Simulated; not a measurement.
# RbRe3: a trial structure relaxed, part 2 of 3

Where does this trial cell of RbRe3 go when cell and atoms are let free?

DFT PBE, scalar-relativistic, plane waves, PAW. The steps go on from the part before.

### 4 Coarse relaxation, continued

The end of the coarse run is made exact in the group found at a tolerance of 0.06 Å and reduced to its primitive cell.

input.yaml reads:

```yaml
crystal:
  lattice:
    - [4.9829020651, 0.0, 0.0]
    - [0.0, 4.9829020651, 0.0]
    - [0.0, 0.0, 2.8227271036]
  atoms:
    - { symbol: Rb, position: [0.0, 0.0, 0.0] }
    - { symbol: Re, position: [0.5, 0.5, 0.0] }
    - { symbol: Re, position: [0.0, 0.5, 0.5] }
    - { symbol: Re, position: [0.5, 0.0, 0.5] }
basis:
  ecutwfc: 420
kpoints:
  mp_grid: { grid: [4, 4, 6] }
hamiltonian:
  xc: pbe
scf:
  occupations: { method: gaussian, width: 0.1 }
  lower_state_search: "off"
output:
  forces: true
  stress: true
  eigenvalues: true
relax:
  adjacent_minimum: "off"
  f_tol: 0.04
  max_steps: 70
  cell: { stress_tol: 0.4 }
```

The run is started by

```
dft run input.yaml --threads 1 --pin off --max-ram 2048MiB --backend cpu --events-out ev --progress --plain --runs-dir out
```

Output:

```text
Warning: RAYON_NUM_THREADS=1 ignored (pool sized by the plan → 1); use --threads N
Engine: dft, aarch64-unknown-linux-gnu
Pseudopotentials: kind: paw
Pseudopotential: Rb, paw, valence charge 9, recommended cutoff 420 eV (normal), Rb.paw
Pseudopotential: Re, paw, valence charge 15, recommended cutoff 420 eV (normal), Re.paw
Functional definition: PBE
  parameter kappa = 0.804
  parameter beta = 0.06672455060314922
  exchange = pbe_x(kappa = kappa, mu = beta*pi^2/3)
  correlation = pbe_c(beta = beta)
Crystal: 4 atoms, lattice volume = 70.086 Å³
Basis set: ecut = 420 eV, 1397 PW (Γ), exchange–correlation on 72×72×40 points (8 copies of the dense FFT grid, shifted against one another)
Bands: 33, of which v1, the nominal top of the filled ones, is band 27 counted from 1 (26 counted from 0)
Symmetry: 16 space group operations
Space group: P4/mmm (ITA 123), of the structure as read, at distance tolerance 4.1e-5 Å
k-points: 24 of 96
Non-local potential: Rb, projectors of the file, l = 0: 3, l = 1: 2, l = 2: 2
Non-local potential: Re, projectors of the file, l = 0: 3, l = 1: 2, l = 2: 2, l = 3: 1
PAW form: soft (Blöchl's): semilocal exchange-correlation on the pseudo side does not see the compensation charge
PAW one-centre angular grid: Rb, 110 points (default); XC on 64 Gauss nodes
PAW one-centre angular grid: Re, 590 points (default); XC on 64 Gauss nodes
Initial density: superposition of atomic densities (neutral atoms: chi_scale 0, normalization atom), corrected by the library's trained network
Initial wavefunctions: pseudopotential atomic-orbital guess
Functional: x = pbe(κ = 0.804, μ = 0.2195149727645171), c = pbe(β = 0.06672455060314922)
SCF iter   1: F=—  HF=-35863.231227 eV  |F-HF|=—  |Δ(HF+E_count)|=         —  Δρ=2.48e-2  dr2=9.01e-1  ethr=1.77e-3  ⟨swp⟩=5.2  Hψ=3054  notcnv=0
preconditioner: auto → Kerker (q_TF=auto, 2.612 Å⁻¹)  [metal: Δε(μ)=0.009 eV  Ē_g=5.948 eV  σ=0.100 eV  W_gap=0.05  n_scr=22 (ndim 8)  ℏωp=23.5 eV  f_vac=0.000  D(μ)=7.54/eV (n_scr^D=94)]
SCF iter   2: F=—  HF=-35863.165986 eV  |F-HF|=—  |Δ(HF+E_count)|=   6.52e-2  Δρ=1.17e-2  dr2=1.87e-1  ethr=1.67e-3  ⟨swp⟩=1.0  Hψ=984  notcnv=0
SCF iter   3: F=—  HF=-35863.149084 eV  |F-HF|=—  |Δ(HF+E_count)|=   1.69e-2  Δρ=1.73e-3  dr2=2.14e-3  ethr=3.46e-4  ⟨swp⟩=1.5  Hψ=794  notcnv=0  defer=2
SCF iter   4: F=—  HF=-35863.149049 eV  |F-HF|=—  |Δ(HF+E_count)|=   3.53e-5  Δρ=3.40e-4  dr2=1.24e-4  ethr=3.96e-6  ⟨swp⟩=2.2  Hψ=980  notcnv=0  defer=2
SCF iter   5: F=—  HF=-35863.149041 eV  |F-HF|=—  |Δ(HF+E_count)|=   8.02e-6  Δρ=1.08e-4  dr2=1.22e-5  ethr=2.30e-7  ⟨swp⟩=2.0  Hψ=1050  notcnv=0  defer=2
SCF iter   6: F=—  HF=-35863.149060 eV  |F-HF|=—  |Δ(HF+E_count)|=   1.94e-5  Δρ=2.90e-5  dr2=7.60e-7  ethr=2.25e-8  ⟨swp⟩=2.0  Hψ=1105  notcnv=0  defer=6
SCF iter   7: F=-35863.149060 eV  HF=-35863.149060 eV  |F-HF|=7.46e-9  |Δ(HF+E_count)|=   5.28e-8  Δρ=6.34e-6  dr2=2.36e-8  ethr=1.85e-10  ⟨swp⟩=8.4  Hψ=3565  notcnv=0
SCF 1 converged in 7 iterations: F = -35863.149060 eV  dr2 = 2.36e-8
relax step   1: F+E_penalty+E_count = -35863.14905997 eV  Δ(F+E_penalty+E_count) = +0.000e0 eV  max|allowed force component| = 4.122e-29 eV/Å  Δτ_max = 0.0000 Å  P = +0.677 GPa  Ω = 70.086 Å³  (7 SCF iters, dr2 threshold 1.00e-7 eV, accepted)
Crystal: 4 atoms, lattice volume = 71.410 Å³
Basis set: ecut = 420 eV, 1429 PW (Γ), exchange–correlation on 72×72×40 points (8 copies of the dense FFT grid, shifted against one another)
Initial density: handed on by an earlier stage of this run
Initial wavefunctions: those handed on with the density
iter 1 solved again at ethr=2.11e-5 eV; its pass at ethr=3.10e-3 eV (dr2=1.14e-2 eV) is discarded
SCF iter   1: F=—  HF=-35863.157259 eV  |F-HF|=—  |Δ(HF+E_count)|=         —  Δρ=4.27e-3  dr2=1.18e-2  ethr=2.11e-5  ⟨swp⟩=2.0  Hψ=4057  notcnv=0
preconditioner: auto → Kerker (q_TF=auto, 2.604 Å⁻¹)  [metal: Δε(μ)=0.034 eV  Ē_g=5.862 eV  σ=0.100 eV  W_gap=0.19  n_scr=22 (ndim 8)  ℏωp=23.3 eV  f_vac=0.000  D(μ)=5.55/eV (n_scr^D=70)]
SCF iter   2: F=—  HF=-35863.155177 eV  |F-HF|=—  |Δ(HF+E_count)|=   2.08e-3  Δρ=2.21e-3  dr2=3.86e-3  ethr=2.11e-5  ⟨swp⟩=1.0  Hψ=792  notcnv=0
SCF iter   3: F=—  HF=-35863.154132 eV  |F-HF|=—  |Δ(HF+E_count)|=   1.05e-3  Δρ=4.11e-4  dr2=1.95e-4  ethr=7.15e-6  ⟨swp⟩=2.0  Hψ=1054  notcnv=0
SCF iter   4: F=—  HF=-35863.154111 eV  |F-HF|=—  |Δ(HF+E_count)|=   2.10e-5  Δρ=1.08e-4  dr2=8.83e-6  ethr=3.62e-7  ⟨swp⟩=2.1  Hψ=1111  notcnv=0
iter 5 did not close the SCF: its close was put off for the readings that it lacked (scf_convergence_deferred on its scf_iter line)
SCF iter   5: F=-35863.154109 eV  HF=-35863.154109 eV  |F-HF|=9.86e-8  |Δ(HF+E_count)|=   1.25e-6  Δρ=1.95e-5  dr2=3.14e-7  ethr=1.64e-8  ⟨swp⟩=2.0  Hψ=1134  notcnv=0
SCF iter   6: F=-35863.154109 eV  HF=-35863.154109 eV  |F-HF|=8.09e-9  |Δ(HF+E_count)|=   1.41e-8  Δρ=4.06e-6  dr2=1.53e-8  ethr=5.81e-10  ⟨swp⟩=3.4  Hψ=2965  notcnv=0
SCF 2 converged in 6 iterations: F = -35863.154109 eV  dr2 = 1.53e-8
relax step   2: F+E_penalty+E_count = -35863.15410936 eV  Δ(F+E_penalty+E_count) = -5.049e-3 eV  max|allowed force component| = 1.570e-28 eV/Å  Δτ_max = 0.0000 Å  P = -1.329 GPa  Ω = 71.410 Å³  energy of the carried Pulay correction = -7.930e-4 eV  (6 SCF iters, dr2 threshold 4.00e-7 eV, accepted)
Crystal: 4 atoms, lattice volume = 70.587 Å³
iter 1 solved again at ethr=2.58e-6 eV; its pass at ethr=3.10e-3 eV (dr2=1.39e-3 eV) is discarded
SCF iter   1: F=—  HF=-35863.159426 eV  |F-HF|=—  |Δ(HF+E_count)|=         —  Δρ=1.39e-3  dr2=1.39e-3  ethr=2.58e-6  ⟨swp⟩=2.1  Hψ=4116  notcnv=0
preconditioner: auto → Kerker (q_TF=auto, 2.609 Å⁻¹)  [metal: Δε(μ)=0.013 eV  Ē_g=5.895 eV  σ=0.100 eV  W_gap=0.07  n_scr=22 (ndim 8)  ℏωp=23.4 eV  f_vac=0.000  D(μ)=5.68/eV (n_scr^D=70)]
SCF iter   2: F=—  HF=-35863.159178 eV  |F-HF|=—  |Δ(HF+E_count)|=   2.48e-4  Δρ=7.26e-4  dr2=4.84e-4  ethr=2.57e-6  ⟨swp⟩=1.0  Hψ=793  notcnv=0
SCF iter   3: F=—  HF=-35863.159042 eV  |F-HF|=—  |Δ(HF+E_count)|=   1.36e-4  Δρ=1.40e-4  dr2=2.36e-5  ethr=8.96e-7  ⟨swp⟩=2.0  Hψ=1092  notcnv=0
SCF iter   4: F=—  HF=-35863.159059 eV  |F-HF|=—  |Δ(HF+E_count)|=   1.65e-5  Δρ=4.02e-5  dr2=1.03e-6  ethr=4.36e-8  ⟨swp⟩=2.0  Hψ=1119  notcnv=0
iter 5 did not close the SCF: its close was put off for the readings that it lacked (scf_convergence_deferred on its scf_iter line)
SCF iter   5: F=-35863.159058 eV  HF=-35863.159058 eV  |F-HF|=2.25e-8  |Δ(HF+E_count)|=   1.77e-7  Δρ=6.45e-6  dr2=4.83e-8  ethr=1.91e-9  ⟨swp⟩=2.0  Hψ=1097  notcnv=0
SCF iter   6: F=-35863.159058 eV  HF=-35863.159058 eV  |F-HF|=1.95e-9  |Δ(HF+E_count)|=  9.90e-10  Δρ=1.81e-6  dr2=3.52e-9  ethr=8.94e-11  ⟨swp⟩=2.1  Hψ=2392  notcnv=0
SCF 3 converged in 6 iterations: F = -35863.159058 eV  dr2 = 3.52e-9
relax step   3: F+E_penalty+E_count = -35863.15905847 eV  Δ(F+E_penalty+E_count) = -4.949e-3 eV  max|allowed force component| = 6.705e-29 eV/Å  Δτ_max = 0.0000 Å  P = +0.234 GPa  Ω = 70.587 Å³  energy of the carried Pulay correction = -3.067e-4 eV  (6 SCF iters, dr2 threshold 4.00e-7 eV, accepted)
Initial wavefunctions: pseudopotential atomic-orbital guess (no wavefunctions were taken with the density)
iter 1 solved again at ethr=1.69e-7 eV; its pass at ethr=3.10e-3 eV (dr2=9.11e-5 eV) is discarded
SCF iter   1: F=—  HF=-35863.159394 eV  |F-HF|=—  |Δ(HF+E_count)|=         —  Δρ=5.69e-5  dr2=2.59e-7  ethr=1.69e-7  ⟨swp⟩=3.9  Hψ=5304  notcnv=0
preconditioner: auto → Kerker (q_TF=auto, 2.609 Å⁻¹)  [metal: Δε(μ)=0.016 eV  Ē_g=5.900 eV  σ=0.100 eV  W_gap=0.09  n_scr=22 (ndim 8)  ℏωp=23.4 eV  f_vac=0.000  D(μ)=5.66/eV (n_scr^D=70)]
SCF iter   2: F=—  HF=-35863.159413 eV  |F-HF|=—  |Δ(HF+E_count)|=   1.91e-5  Δρ=2.93e-5  dr2=6.52e-8  ethr=4.80e-10  ⟨swp⟩=2.1  Hψ=1326  notcnv=0
iter 3 did not close the SCF: its close was put off for the readings that it lacked (scf_convergence_deferred on its scf_iter line)
SCF iter   3: F=-35863.159413 eV  HF=-35863.159413 eV  |F-HF|=5.89e-10  |Δ(HF+E_count)|=   2.86e-7  Δρ=1.92e-6  dr2=8.35e-10  ethr=1.21e-10  ⟨swp⟩=2.0  Hψ=1410  notcnv=0
iter 4 did not close the SCF: its close was put off for the readings that it lacked (scf_convergence_deferred on its scf_iter line)
SCF iter   4: F=-35863.159413 eV  HF=-35863.159413 eV  |F-HF|=2.91e-11  |Δ(HF+E_count)|=  7.93e-10  Δρ=4.87e-7  dr2=7.08e-11  ethr=1.55e-12  ⟨swp⟩=2.2  Hψ=1104  notcnv=0
iter 5 did not close the SCF: its close was put off for the readings that it lacked (scf_convergence_deferred on its scf_iter line)
SCF iter   5: F=-35863.159413 eV  HF=-35863.159413 eV  |F-HF|=0.00e0  |Δ(HF+E_count)|=  6.55e-11  Δρ=9.39e-8  dr2=7.05e-12  ethr=1.00e-12  ⟨swp⟩=1.5  Hψ=804  notcnv=0
iter 6 did not close the SCF: its close was put off for the readings that it lacked (scf_convergence_deferred on its scf_iter line)
SCF iter   6: F=-35863.159413 eV  HF=-35863.159413 eV  |F-HF|=0.00e0  |Δ(HF+E_count)|=  7.28e-12  Δρ=2.60e-8  dr2=8.24e-13  ethr=1.00e-12  ⟨swp⟩=1.0  Hψ=792  notcnv=0
SCF iter   7: F=-35863.159413 eV  HF=-35863.159413 eV  |F-HF|=7.28e-12  |Δ(HF+E_count)|=    0.00e0  Δρ=4.59e-9  dr2=2.87e-14  ethr=1.00e-12  ⟨swp⟩=1.0  Hψ=1680  notcnv=0
SCF 4 converged in 7 iterations: F = -35863.159413 eV  dr2 = 2.87e-14
relax step   4: F+E_penalty+E_count = -35863.15941323 eV  Δ(F+E_penalty+E_count) = -3.548e-4 eV  max|allowed force component| = 4.497e-29 eV/Å  Δτ_max = 0.0000 Å  P = +0.233 GPa  Ω = 70.587 Å³  stress off target by 3.26e-1 GPa  SCF on the basis re-selected at this cell (its energy is not comparable with the rows above)  (7 SCF iters)
basis re-selected at this cell: Δ(F+E_penalty+E_count) = -3.548e-4 eV, ΔP = -0.001 GPa vs the last step (what re-selecting the basis moved, of the pressure what is left beyond the Pulay correction that the steps carried, after the strain that the cell walked since its last selection, with what the two solves' SCF thresholds leave and, on support functions, any second-order correction that the steps lacked; it is no measure of the basis error at this ecutwfc). This SCF's stress stands 3.26e-1 GPa from its target on what of the cell is left free (relax.cell.stress_tol is 4.00e-1 GPa) and its largest allowed force component is 4.50e-29 eV/Å (relax.f_tol is 4.00e-2 eV/Å): within both
SCF converged after 7 iterations
Free energy (F): -35863.159413 eV
Harris-Foulkes:  -35863.159413 eV  (|F-HF|=7.28e-12)
Internal energy: -35863.131135 eV  (E = F + TS)
E sigma→0 (E₀):  -35863.145274 eV
Entropy (-TS):   -0.028278 eV (-7.069 meV/atom)
Fermi energy:    18.498183 eV
--- Per-component energies (eV) ---
  E_band       = -410.226681
  E_kinetic    = 1808.920645
  E_local      = -3314.866370  (includes V_loc(G=0)·N_el)
  E_nonlocal   = 327.766368
  E_hartree    = 1139.609024
  E_xc         = -1337.662068
  E_vxc        = -1043.428327  (∫ρ·V_xc dr)
  E_paw        = -28596.238700  (= ΣΔE_a)
  E_vpaw       = -467.836826  (= ΣTr[D̂ρ^β])
  E_aug_tail   = -0.000215  (compensation charges beyond the density's cutoff)
  E_ewald      = -5890.659819
  E_smearing   = -0.028278  (= −TS)
  E_closure    = 0.000000  (closes the sum)
  Σ components = -35863.159413   (vs F -35863.159413, Δ=0.00e0)
--- Forces (eV/Å), atoms counted from 1 ---
  atom   1  Rb    -0.00000000     0.00000000     0.00000000
  atom   2  Re     0.00000000     0.00000000     0.00000000
  atom   3  Re     0.00000000     0.00000000     0.00000000
  atom   4  Re     0.00000000    -0.00000000     0.00000000
  max |Σ_I F_I| component: 1.10e-28 eV/Å
--- Stress (GPa, compression-positive) ---
        0.186488       0.000000       0.000000
        0.000000       0.186488       0.000000
        0.000000       0.000000       0.325949
  P = ⅓ Tr σ = 0.2330 GPa (2.330 kbar)
--- Band table (eV; the first three rows and the last of 24) ---
  k-point 0: bands = ["-61.5836", "-61.3944", "-61.3914", "-23.6838", "-23.6838", "-23.3479", "-23.3479", "-23.1114", "-23.0703", "-23.0703", "-22.9213", "-22.8809", "-8.7567", "6.8027", "6.8027", "9.6983", "10.6337", "12.9737", "13.5605", "13.8104", "16.2037", "16.2300", "17.5242", "17.7211", "17.7211", "18.0951", "19.1106", "19.3900", "19.3900", "19.7083", "19.7083", "20.0793", "21.9632"]
  k-point 1: bands = ["-61.5746", "-61.3864", "-61.3846", "-23.6319", "-23.6319", "-23.3329", "-23.3329", "-23.2420", "-23.0958", "-23.0958", "-23.0632", "-23.0343", "-8.5362", "6.9251", "6.9251", "8.0337", "11.4789", "13.9168", "14.2062", "14.5128", "16.7330", "17.0404", "17.0404", "17.1313", "18.1408", "18.1408", "18.2357", "18.4031", "18.7277", "18.7277", "19.2164", "19.8023", "23.1152"]
  k-point 2: bands = ["-61.5565", "-61.3710", "-61.3704", "-23.5006", "-23.5006", "-23.4931", "-23.3396", "-23.3358", "-23.3036", "-23.3036", "-23.1731", "-23.1731", "-8.0454", "5.6276", "7.1736", "7.1736", "13.4784", "15.3179", "15.8721", "15.9557", "15.9557", "16.2540", "16.4572", "16.4572", "17.8697", "17.8697", "18.0402", "18.2697", "18.8169", "19.4044", "19.4372", "20.4977", "21.9888"]
  k-point 23: bands = ["-61.5474", "-61.3633", "-61.3633", "-23.7543", "-23.6225", "-23.6225", "-23.3156", "-23.2701", "-23.2375", "-23.2350", "-23.2350", "-23.1303", "-7.8040", "4.9572", "7.6843", "7.6843", "13.2218", "13.4024", "13.4024", "14.4488", "14.8680", "15.9029", "16.0223", "16.0223", "19.3061", "19.3061", "19.4217", "19.5895", "21.5778", "21.5778", "21.9516", "22.0655", "22.0655"]
--- Relaxed structure (3 steps of the walk, 3 accepted, 1 SCFs on fresh bases) ---
  F+E_penalty+E_count = -35863.15941323 eV   max|allowed force component| = 4.497e-29 eV/Å   (the final SCF, on the basis selected at the relaxed cell)
  cell:  # Å, volume = 70.5866 Å³
    - [5.0302811256742, 0.0, 0.0]
    - [0.0, 5.0302811256742, 0.0]
    - [0.0, 0.0, 2.789574697220356]
  atoms:
    - { symbol: Rb, position: [-1.328620168997494e-35, 0.0, 0.0] }
    - { symbol: Re, position: [0.5, 0.5, 0.0] }
    - { symbol: Re, position: [7.36780275534974e-35, 0.5, 0.5] }
    - { symbol: Re, position: [0.5, 0.0, 0.5] }
```

Wall time 22 s (1 thread of Arm Neoverse N1, shared host); peak memory 0.35 GiB.

Relaxation path:

| step | energy from step 1 (eV/cell) | largest force component (eV/Å) | pressure (GPa) | volume (Å³) |
| --- | --- | --- | --- | --- |
| 1 | 0.0000 | 0.0000 | 0.68 | 70.09 |
| 2 | -0.0050 | 0.0000 | -1.33 | 71.41 |
| 3 | -0.0100 | 0.0000 | 0.23 | 70.59 |
| 4 | -0.0104 | 0.0000 | 0.23 | 70.59 |

Step 1 is the start. Step 4 repeats the geometry before it on a plane-wave basis chosen anew for that cell, so its energy need not be comparable with the rows above.

|  | before | after | change |
| --- | --- | --- | --- |
| a (Å) | 4.983 | 5.030 | +1.0 % |
| b (Å) | 4.983 | 5.030 | +1.0 % |
| c (Å) | 2.823 | 2.790 | -1.2 % |
| volume (Å³/atom) | 17.52 | 17.65 | +0.7 % |
| shortest distance (Å) | 2.823 | 2.790 | -1.2 % |
| space group (0.01 Å) | P4/mmm | P4/mmm | same |

Forces and stress were held to the start's 16 operations: a distortion of lower symmetry was not tested.

### 5 Spin check on a coarse mesh

input.yaml reads:

```yaml
crystal:
  lattice:
    - [5.0302811257, 0.0, 0.0]
    - [0.0, 5.0302811257, 0.0]
    - [0.0, 0.0, 2.7895746972]
  atoms:
    - { symbol: Rb, position: [0.0, 0.0, 0.0] }
    - { symbol: Re, position: [0.5, 0.5, 0.0], spin: 1.0 }
    - { symbol: Re, position: [0.0, 0.5, 0.5], spin: 1.0 }
    - { symbol: Re, position: [0.5, 0.0, 0.5], spin: 1.0 }
basis:
  ecutwfc: 420
kpoints:
  mp_grid: { grid: [4, 4, 6] }
hamiltonian:
  xc: pbe
scf:
  occupations: { method: gaussian, width: 0.1 }
  lower_state_search: "off"
output:
  forces: true
  stress: true
  eigenvalues: true
  populations: true
magnetization:
  spin_polarized: true
```

The run is started by

```
dft run input.yaml --threads 1 --pin off --max-ram 2048MiB --backend cpu --events-out ev --progress --plain --runs-dir out
```

Output (excerpt; [...] marks lines left out):

```text
[...]
SCF converged after 18 iterations
Magnetization: 0.0000 μB (27.0000 up, 27.0000 down)
Absolute magnetization: 0.0000 μB (∫|ρ↑−ρ↓|, with the PAW one-centre terms)
Spin contamination: 0.0000 ħ² per cell (⟨S²⟩ above its minimum at these occupations)
[...]
        0.186496       0.000000       0.000000
        0.000000       0.186496       0.000000
        0.000000       0.000000       0.325944
  P = ⅓ Tr σ = 0.2330 GPa (2.330 kbar)
--- Band table (eV; the first three rows and the last of 48) ---
[...]
--- Löwdin populations: 4 sites ---
  site symbol       q [e]    m [muB]
     0     Rb      8.2453     0.0000
     1     Re     14.9158    -0.0000
     2     Re     15.0303     0.0000
     3     Re     15.0303     0.0000
  spilling = 0.014414 (of n_electrons = 54.000000)
```

It took 23 s on 1 thread of Arm Neoverse N1, shared host; peak memory 0.37 GiB.

Per atom:

```csv
atom,Löwdin electrons
Rb1,8.25
Re2,14.92
Re3,15.03
Re4,15.03
```

The Löwdin counts miss 0.78 of the 54 electrons, which the atomic orbitals do not span, so they are no charges.

The same cell is solved with trial moments on Re. The largest site moment that stays is 0.00 μB and the cell's total 0.00 μB. The workflow keeps spin only above 0.25 μB on a site, so the next run goes without spin.

(Part 2 of 3 ends here.)
